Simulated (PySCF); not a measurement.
# C2H11BO2Si2: a tour of settings, part 2 of 2

PySCF 2.14.0. Atoms count from 0. Earlier steps stand in the parts before.

## (5) Spin-spin couplings: mPW1PW91/IGLO-II

Job settings and geometry (Å):

```
{"job": {"kind": "j", "xc": "mPW1PW91", "basis": "IGLO-II"}, "charge": 0, "multiplicity": 1}
O      2.878520    -0.333385    -1.368813
B      2.833942    -0.131348    -0.035723
O      3.993557    -0.374087     0.644348
Si     1.151761     0.515869     0.767933
C     -0.420661    -0.159738    -0.074007
C     -1.712543     0.414630     0.505602
Si    -3.265839    -0.295320    -0.326612
H      3.727883    -0.628233    -1.706212
H      3.992353    -0.242505     1.589909
H      1.033924     1.990032     0.770959
H      1.040977     0.176068     2.209639
H     -0.442941    -1.248993     0.010235
H     -0.375801     0.059024    -1.142934
H     -1.695105     1.501010     0.403384
H     -1.741137     0.215745     1.578514
H     -3.313613    -1.745934    -0.119820
H     -3.229550    -0.021120    -1.765775
H     -4.464486     0.314603     0.253438
```

Level: mPW1PW91/IGLO-II indirect spin-spin coupling, non-relativistic, gas phase.

The log of the run:

```text
coarse grid: 15504 points
cycle   1  E = -837.0371812829  dE =  5.131e-01  |g| = 9.451e-01  |ddm| = 3.087e+00
cycle   2  E = -836.8713308561  dE =  1.659e-01  |g| = 1.346e+00  |ddm| = 1.399e+00
cycle   3  E = -837.1966016932  dE = -3.253e-01  |g| = 7.622e-02  |ddm| = 9.017e-01
cycle   4  E = -837.1975541920  dE = -9.525e-04  |g| = 3.278e-02  |ddm| = 7.053e-02
cycle   5  E = -837.1977900861  dE = -2.359e-04  |g| = 9.245e-03  |ddm| = 2.975e-02
cycle   6  E = -837.1978093975  dE = -1.931e-05  |g| = 2.739e-03  |ddm| = 8.292e-03
cycle   7  E = -837.1978110483  dE = -1.651e-06  |g| = 5.497e-04  |ddm| = 2.360e-03
final grid: 138984 points
cycle   8  E = -837.2210836801  dE = -7.710e-05  |g| = 5.426e-03  |ddm| = 1.980e-02
cycle   9  E = -837.2210801698  dE =  3.510e-06  |g| = 6.374e-03  |ddm| = 7.190e-03
cycle  10  E = -837.2210890682  dE = -8.898e-06  |g| = 8.054e-04  |ddm| = 4.606e-03
cycle  11  E = -837.2210891814  dE = -1.132e-07  |g| = 2.960e-04  |ddm| = 7.597e-04
cycle  12  E = -837.2210891948  dE = -1.338e-08  |g| = 1.145e-04  |ddm| = 2.422e-04
cycle  13  E = -837.2210891971  dE = -2.311e-09  |g| = 1.826e-05  |ddm| = 7.258e-05
cycle  14  E = -837.2210891972  dE = -6.276e-11  |g| = 6.174e-06  |ddm| = 1.643e-05
converged SCF energy = -837.2210891972

Indirect spin-spin couplings (Hz)
  i      j    bonds     total        FC       PSO       DSO        SD
  0 O    1 B    1      1.378    -3.751     5.439    -0.140    -0.170
  0 O    3 Si   2     24.818    24.599     0.154     0.002     0.062
  0 O    4 C    3      0.852     0.823     0.046    -0.016         -
  0 O    7 H    1    -72.147   -61.097   -10.657    -0.394         -
  0 O    8 H    3     -2.258    -2.639    -0.076     0.458         -
  0 O    9 H    3     -0.111    -0.132    -0.059     0.080         -
  0 O   10 H    3     -6.572    -6.615    -0.149     0.192         -
  1 B    2 O    1     -3.476    -8.885     5.555    -0.142    -0.005
  1 B    3 Si   1   -120.444  -119.497     0.305    -0.170    -1.082
  1 B    4 C    2      2.535     2.591    -0.047     0.033    -0.042
  1 B    5 C    3      3.755     3.727     0.049    -0.036     0.015
  1 B    6 Si   4     -2.013    -2.028    -0.018     0.019     0.014
  1 B    7 H    2     -6.219    -4.846    -0.298    -0.953    -0.122
  1 B    8 H    2      0.388     1.723    -0.319    -0.955    -0.061
  1 B    9 H    2      4.105     4.104     0.016    -0.063     0.048
  1 B   10 H    2      5.697     5.739    -0.016    -0.064     0.038
  1 B   11 H    3     -0.012    -0.018    -0.142     0.158    -0.011
  1 B   12 H    3      0.079     0.123    -0.176     0.146    -0.014
  1 B   14 H    4      0.196     0.208     0.127    -0.153     0.014
  1 B   17 H    5      0.249     0.281     0.126    -0.160     0.002
  2 O    3 Si   2      1.635     1.275     0.121    -0.008     0.247
  2 O    4 C    3     -0.187    -0.177    -0.035     0.025         -
  2 O    7 H    3     -2.357    -3.048     0.749    -0.058         -
  2 O    8 H    1    -82.559   -71.485   -10.708    -0.366         -
  2 O    9 H    3     -0.501    -0.506    -0.106     0.110         -
  2 O   10 H    3      0.413     0.415    -0.026     0.024         -
  3 Si   4 C    1    -44.580   -44.587     1.700    -0.099    -1.594
  3 Si   5 C    2      4.028     3.595     0.351    -0.014     0.094
  3 Si   6 Si   3     15.393    15.138     0.142    -0.021     0.134
  3 Si   7 H    3    -11.265   -11.273    -0.376     0.405    -0.021
  3 Si   8 H    3     -1.612    -1.560    -0.053    -0.046     0.047
  3 Si   9 H    1   -158.313  -158.435     0.499    -0.279    -0.098
  3 Si  10 H    1   -147.765  -147.811     0.393    -0.283    -0.064
  3 Si  11 H    2      5.239     5.144     0.200     0.052    -0.156
  3 Si  12 H    2      6.227     6.190     0.157     0.045    -0.165
  3 Si  13 H    3     -4.194    -4.319     0.127    -0.062     0.060
  3 Si  14 H    3     -4.317    -4.438     0.130    -0.068     0.059
  3 Si  15 H    4      0.419     0.457    -0.095     0.089    -0.032
  3 Si  16 H    4      0.433     0.475    -0.097     0.092    -0.036
  3 Si  17 H    4     -2.734    -2.733    -0.127     0.136    -0.009
  4 C    5 C    1     25.888    25.805    -0.141     0.224         -
  4 C    6 Si   2      3.445     3.114     0.232    -0.007     0.106
  4 C    7 H    4     -0.440    -0.425     0.293    -0.308         -
  4 C    9 H    2      1.023     1.072     0.048    -0.097         -
  4 C   10 H    2      1.815     1.865     0.040    -0.090         -
  4 C   11 H    1    114.406   112.452     0.983     0.972         -
  4 C   12 H    1    115.392   113.496     0.923     0.973         -
  4 C   13 H    2     -5.077    -5.209     0.160    -0.027         -
  4 C   14 H    2     -5.226    -5.357     0.158    -0.028         -
  4 C   15 H    3      0.989     0.975    -0.009     0.023         -
  4 C   16 H    3      1.126     1.109    -0.016     0.033         -
  4 C   17 H    3      6.419     6.526     0.249    -0.356         -
  5 C    6 Si   1    -48.756   -48.897     1.742    -0.080    -1.522
  5 C    9 H    3      2.080     2.050    -0.066     0.097         -
  5 C   10 H    3      1.193     1.175    -0.049     0.067         -
  5 C   11 H    2     -4.504    -4.636     0.161    -0.029         -
  5 C   12 H    2     -4.534    -4.659     0.154    -0.029         -
  5 C   13 H    1    115.320   113.407     0.980     0.933         -
  5 C   14 H    1    114.871   112.943     0.994     0.934         -
  5 C   15 H    2      3.003     3.090     0.097    -0.184         -
  5 C   16 H    2      3.006     3.093     0.102    -0.188         -
  5 C   17 H    2      4.582     4.682     0.091    -0.190         -
  6 Si   9 H    4      0.451     0.500    -0.103     0.095    -0.042
  6 Si  10 H    4      0.480     0.518    -0.098     0.093    -0.033
  6 Si  11 H    3     -4.644    -4.730     0.091    -0.045     0.040
  6 Si  12 H    3     -4.285    -4.371     0.084    -0.037     0.039
  6 Si  13 H    2      5.965     5.857     0.141     0.118    -0.150
  6 Si  14 H    2      5.972     5.860     0.144     0.116    -0.149
  6 Si  15 H    1   -175.273  -175.597     0.661    -0.172    -0.166
  6 Si  16 H    1   -176.716  -177.047     0.673    -0.171    -0.171
  6 Si  17 H    1   -171.455  -171.771     0.641    -0.158    -0.167
  7 H    8 H    4     -0.739    -0.350     2.750    -3.139         -
  7 H    9 H    4     -0.462    -0.253     1.423    -1.632         -
  7 H   10 H    4      2.422     2.691     1.488    -1.757         -
  8 H    9 H    4     -0.313    -0.152     0.232    -0.393         -
  8 H   12 H    5     -0.154     0.011     0.854    -1.019         -
  9 H   10 H    2     -4.778    -4.405     0.826    -1.198         -
  9 H   11 H    3      7.991     8.393     1.754    -2.155         -
  9 H   12 H    3      0.876     0.979     0.225    -0.329         -
  9 H   14 H    4     -0.265    -0.233    -0.029    -0.002         -
  9 H   17 H    5     -0.204    -0.130     0.365    -0.439         -
 10 H   11 H    3      1.296     1.368     0.071    -0.143         -
 10 H   12 H    3      7.472     7.873     1.739    -2.139         -
 10 H   13 H    4     -0.296    -0.220     0.174    -0.251         -
 10 H   17 H    5     -0.185    -0.101     0.388    -0.472         -
 11 H   12 H    2    -15.781   -16.051     1.792    -1.521         -
 11 H   13 H    3     13.735    13.815     2.458    -2.538         -
 11 H   14 H    3      2.864     2.854     0.181    -0.171         -
 11 H   16 H    4     -0.281    -0.193     0.192    -0.280         -
 12 H   13 H    3      3.218     3.198     0.109    -0.089         -
 12 H   14 H    3     13.985    14.064     2.450    -2.530         -
 12 H   15 H    4     -0.293    -0.189     0.289    -0.393         -
 12 H   17 H    4     -0.168     0.151     1.048    -1.368         -
 13 H   14 H    2    -15.932   -16.178     1.921    -1.675         -
 13 H   15 H    3      7.626     8.066     1.872    -2.312         -
 13 H   16 H    3      0.559     0.683     0.303    -0.426         -
 13 H   17 H    3      0.374     0.478     0.198    -0.302         -
 14 H   15 H    3      0.792     0.900     0.241    -0.349         -
 14 H   16 H    3      7.639     8.081     1.876    -2.319         -
 14 H   17 H    3      0.204     0.316     0.236    -0.348         -
 15 H   16 H    2      2.477     3.057     1.473    -2.054         -
 15 H   17 H    2      1.992     2.589     1.529    -2.126         -
 16 H   17 H    2      2.142     2.742     1.535    -2.135         -
```

Wall time 73 s (1 thread of Arm Neoverse V1, shared host); peak memory 1.2 GiB.

Couplings of 1 Hz or more, nine at most for each number of bonds, with means over like pairs (isotopes 11B, 13C, 1H, 17O, 29Si):

| pair | bonds | J (Hz) | Fermi contact (Hz) | dihedral (°) |
| --- | --- | --- | --- | --- |
| Si6–H15 | 1 | -174.5 | -174.8 | – |
| Si3–H9 | 1 | -153.0 | -153.1 | – |
| B1–Si3 | 1 | -120.4 | -119.5 | – |
| C5–H13 | 1 | 115.1 | 113.2 | – |
| C4–H11 | 1 | 114.9 | 113.0 | – |
| O0–H7 | 1 | -77.4 | -66.3 | – |
| C5–Si6 | 1 | -48.8 | -48.9 | – |
| Si3–C4 | 1 | -44.6 | -44.6 | – |
| C4–C5 | 1 | 25.9 | 25.8 | – |
| H13–H14 | 2 | -15.9 | -16.2 | – |
| H11–H12 | 2 | -15.8 | -16.1 | – |
| O0–Si3 | 2 | 13.2 | 12.9 | – |
| Si6–H13 | 2 | 6.0 | 5.9 | – |
| Si3–H11 | 2 | 5.7 | 5.7 | – |
| C4–H13 | 2 | -5.2 | -5.3 | – |
| B1–H9 | 2 | 4.9 | 4.9 | – |
| H9–H10 | 2 | -4.8 | -4.4 | – |
| C5–H11 | 2 | -4.5 | -4.6 | – |
| Si3–Si6 | 3 | 15.4 | 15.1 | -179 |
| H11–H13 | 3 | 13.9 | 13.9 | -179 |
| H9–H11 | 3 | 7.7 | 8.1 | -173 |
| Si3–H7 | 3 | -6.4 | -6.4 | – |
| Si6–H11 | 3 | -4.5 | -4.6 | -56 |
| Si3–H13 | 3 | -4.3 | -4.4 | 59 |
| B1–C5 | 3 | 3.8 | 3.7 | -177 |
| H11–H14 | 3 | 3.0 | 3.0 | 66 |
| H13–H15 | 3 | 2.9 | 3.1 | – |
| B1–Si6 | 4 | -2.0 | -2.0 | – |

Where two rows join the same classes of atoms, they are the two kinds of pair (J and J′ of an AA′XX′ pattern), each a mean over its own pairs alone.

The spin-dipole term was solved for some atoms only; pairs without it lack that part.

The response was solved for the nuclei of B, C, H, Si alone, so couplings that need other nuclei can be missing.

Quadrupole couplings from the field gradients of the same density:

| atom | isotope | eQq/h (MHz) | η |
| --- | --- | --- | --- |
| O0 | 17O | -8.325 | 0.01 |
| O2 | 17O | -8.085 | 0.16 |
| B1 | 11B | 3.210 | 0.39 |

## (6) Excited states and response: PBE0/def2-SVPD

Settings changed since step 5:

```diff
@@ -1,2 +1,2 @@
-{"job": {"kind": "j", "xc": "mPW1PW91", "basis": "IGLO-II"}, "charge": 0, "multiplicity": 1}
+{"job": {"kind": "uv", "xc": "PBE0", "basis": "def2-SVPD", "nstates": 3, "ntriplets": 0, "tda": false}, "charge": 0, "multiplicity": 1}
 O      2.878520    -0.333385    -1.368813
```

Method: TDDFT PBE0/def2-SVPD, vertical, gas phase, core orbitals frozen in the response.

The log of the run:

```text
coarse grid: 15504 points
cycle   1  E = -836.0647739901  dE =  4.773e-01  |g| = 8.379e-01  |ddm| = 5.288e+00
cycle   2  E = -835.9064448705  dE =  1.583e-01  |g| = 1.230e+00  |ddm| = 2.021e+00
cycle   3  E = -836.2047860189  dE = -2.983e-01  |g| = 6.457e-02  |ddm| = 1.166e+00
cycle   4  E = -836.2055183292  dE = -7.323e-04  |g| = 3.005e-02  |ddm| = 1.284e-01
cycle   5  E = -836.2057403040  dE = -2.220e-04  |g| = 7.836e-03  |ddm| = 5.065e-02
cycle   6  E = -836.2057564567  dE = -1.615e-05  |g| = 2.000e-03  |ddm| = 1.366e-02
cycle   7  E = -836.2057575452  dE = -1.088e-06  |g| = 2.804e-04  |ddm| = 3.804e-03
final grid: 138984 points
cycle   8  E = -836.3222645079  dE = -3.751e-05  |g| = 7.529e-03  |ddm| = 9.146e-02
cycle   9  E = -836.3222527292  dE =  1.178e-05  |g| = 1.046e-02  |ddm| = 2.000e-02
cycle  10  E = -836.3222778413  dE = -2.511e-05  |g| = 5.360e-04  |ddm| = 1.137e-02
cycle  11  E = -836.3222779053  dE = -6.403e-08  |g| = 1.798e-04  |ddm| = 1.046e-03
cycle  12  E = -836.3222779108  dE = -5.516e-09  |g| = 8.170e-05  |ddm| = 2.751e-04
cycle  13  E = -836.3222779123  dE = -1.490e-09  |g| = 1.589e-05  |ddm| = 1.059e-04
cycle  14  E = -836.3222779124  dE = -5.161e-11  |g| = 6.561e-06  |ddm| = 2.762e-05
converged SCF energy = -836.3222779124

Static polarisability (au): isotropic 104.556, principal 84.774 96.894 132.000

Singlet excitations
state   eV       nm        f      main configurations
  1   6.1679    201.0   0.04754   H->L 0.96
  2   6.8140    182.0   0.06918   H->L+1 0.91
  3   6.9004    179.7   0.01772   H->L+2 0.81, H-1->L 0.10
```

Run time: 35 s. Hardware: 1 thread of Arm Neoverse V1, shared host; peak memory 1.1 GiB.

This run: HOMO -7.63 eV, LUMO -0.34 eV; lowest singlet 6.17 eV.

## (7) What came out

What follows sums up all 2 parts.

| quantity | value |
| --- | --- |
| lowest singlet (PBE0/def2-SVPD) | 6.17 eV (201 nm), f = 0.048 |
| brightest single state of those computed | state 9, 7.89 eV, f = 0.204 |
| surface potential, least and greatest | -1.05 V and 2.43 V |
| largest coupling of the table (mPW1PW91/IGLO-II) | ¹J(Si,H) Si6–H15, -174.5 Hz |
| property runs in this session | 5, of which 1 failed and 1 gave unsound results |

What this shows: The first singlet state (HOMO→LUMO 0.96) lies at 6.17 eV and is weak; of the 25 states computed, the strongest absorption comes from state 9 at 7.89 eV. States above −ε(HOMO) lie where TDDFT describes them poorly and they hang on the basis; the brightest is among them. At PBE0/def2-SVPD, counted by nearest atom on the grid, the HOMO lies on C4, C5 about 18 % each; Si3 14 %, the LUMO on B1 38 %; Si3 13 %. Of the pairs tabulated at mPW1PW91/IGLO-II, Si6–H15 (mean over like pairs) couples most strongly (-174.5 Hz; Fermi contact -174.8 Hz). Couplings across rotatable bonds belong to this one conformer; where others are populated, the observed values are averages, and the simulated multiplets take (2 J gauche + J anti)/3 across rotating chain bonds.
